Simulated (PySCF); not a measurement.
# SiH2ClO2 (SMILES O[Si](O)Cl) at UHF-D3(BJ)/6-311++G(2d,2p) (density fitting)

What is the vertical electron affinity of SiH2ClO2 at UHF-D3(BJ)/6-311++G(2d,2p) (density fitting)? Input form: a Python script.

The calculation is run with PySCF 2.14.0.

1 further run of the same task is left out (set aside as unsound or not needed).

### Step 1. The system as given

SiH2ClO2 has 6 atoms, charge 0, and is taken as a doublet. As SMILES, `O[Si](O)Cl`. Geometry: relaxed at PBE0-D4/def2-TZVP. This is one conformer, not always the lowest.

Bond lengths: O1–Si2 1.632 Å, Si2–O3 1.632 Å, Si2–Cl4 2.078 Å, O1–H5 0.959 Å, O3–H6 0.959 Å. Angles: O1–Si2–O3 103.6°, O1–Si2–Cl4 111.0°, O3–Si2–Cl4 111.0°, Si2–O1–H5 117.0°, Si2–O3–H6 117.1°.

### Step 2. A stability test at UHF-D3(BJ)/6-311++G(2d,2p) (density fitting)

Contents of calc.py:

```python
# O[Si](O)Cl
from pyscf import gto

system = gto.M(
    atom='''
O     -0.606035     2.629176    -0.738505
Si     0.249066    -0.334104    -0.771386
O      2.262947    -0.531013     1.556378
Cl    -2.831755    -2.692860    -0.169319
H     -1.944150     3.113135    -1.860624
H      2.870116    -2.184334     1.983268
''',
    symmetry=True,
    basis='6-311++g(2d,2p)',
    max_memory=1860,
    verbose=3,
    charge=0,
    spin=1,
    unit='bohr',
)

myscf = system.UHF()
myscf = myscf.density_fit()
myscf.disp = 'd3bj'
myscf.kernel()

etot = myscf.e_tot
print('E = %.10f Eh' % etot)
mo_i, mo_e, stable_i, stable_e = myscf.stability(internal=True, external=True, return_status=True)
print('stable: internal', stable_i, 'external', stable_e)
```

The run is started by

```bash
$ OMP_NUM_THREADS=1 python calc.py
```

What it wrote:

```text
converged SCF energy = -899.554045818596  <S^2> = 0.75430661  2S+1 = 2.004302
E = -899.5540458186 Eh
<class 'pyscf.df.df_jk.DFUHF'> wavefunction is stable in the internal stability analysis
<class 'pyscf.df.df_jk.DFUHF'> wavefunction is stable in the real -> complex stability analysis
<class 'pyscf.df.df_jk.DFUHF'> wavefunction is stable in the UHF/UKS -> GHF/GKS stability analysis
stable: internal True external True
```

It took 2.6 min on 1 thread of AMD EPYC 7R43 (Zen 3), shared host; peak memory 0.26 GiB.

### Step 3. The singlet anion at the same level

Contents of input.py:

```python
from pyscf import gto

mol = gto.M(
    atom='''
O     -0.606035     2.629176    -0.738505
Si     0.249066    -0.334104    -0.771386
O      2.262947    -0.531013     1.556378
Cl    -2.831755    -2.692860    -0.169319
H     -1.944150     3.113135    -1.860624
H      2.870116    -2.184334     1.983268
''',
    symmetry=True,
    max_memory=1860,
    basis='6-311++g(2d,2p)',
    unit='bohr',
    verbose=3,
    charge=-1,
)

hf = mol.RHF()
hf = hf.density_fit()
hf.disp = 'd3bj'
hf.kernel()
if not hf.converged:
    hf = hf.newton().run(hf.mo_coeff, hf.mo_occ)

energy = hf.e_tot
print(f'total energy: {energy:.8f} hartree')
mo_i, mo_e, stable_i, stable_e = hf.stability(internal=True, external=True, return_status=True)
print('stable: internal', stable_i, 'external', stable_e)
```

The run is started by

```bash
$ OMP_NUM_THREADS=1 python input.py
```

What it wrote:

```text
converged SCF energy = -899.549244705288
total energy: -899.54924471 hartree
<class 'pyscf.df.df_jk.DFRHF'> wavefunction is stable in the internal stability analysis
<class 'pyscf.df.df_jk.DFRHF'> wavefunction is stable in the real -> complex stability analysis
<class 'pyscf.df.df_jk.DFRHF'> wavefunction is stable in the RHF/RKS -> UHF/UKS stability analysis
stable: internal True external True
```

Wall time 55 s (1 thread of AMD EPYC 7R43 (Zen 3), shared host); peak memory 0.25 GiB.

### Step 4. What came out

Level: UHF-D3(BJ)/6-311++G(2d,2p) (density fitting).

| quantity | value |
| --- | --- |
| doublet SiH2ClO2: total energy | -899.55405 Eh |
| doublet SiH2ClO2: dipole moment | 1.57 D |
| doublet SiH2ClO2: HOMO energy (highest over α and β) | -9.70 eV |
| doublet SiH2ClO2: LUMO energy (lowest over α and β) | 0.59 eV |
| doublet SiH2ClO2: dispersion energy | -107.32 kJ/mol |
| doublet SiH2ClO2: ⟨S²⟩ | 0.754 |
| singlet anion: total energy | -899.54924 Eh |
| singlet anion: HOMO energy | -1.13 eV |
| singlet anion: LUMO energy | 4.75 eV |
| singlet anion: HOMO–LUMO gap (to an unbound level, set by the basis) | 5.88 eV |
| singlet anion: dispersion energy | -107.32 kJ/mol |
| vertical electron affinity (to the singlet anion) | -0.131 eV |

The anion lies 0.13 eV (3.0 kcal/mol) above the neutral: the electron isn't bound at this level, and such a value depends on the basis. Hartree–Fock misses the correlation that binds many anions. Mulliken charges (doublet SiH2ClO2) run from -0.81 on O1 to +1.40 on Si2; in a basis this large or diffuse they mean little. Mulliken charges (singlet anion) run from -0.74 on O1 to +0.23 on H6; in a basis this large or diffuse they mean little.
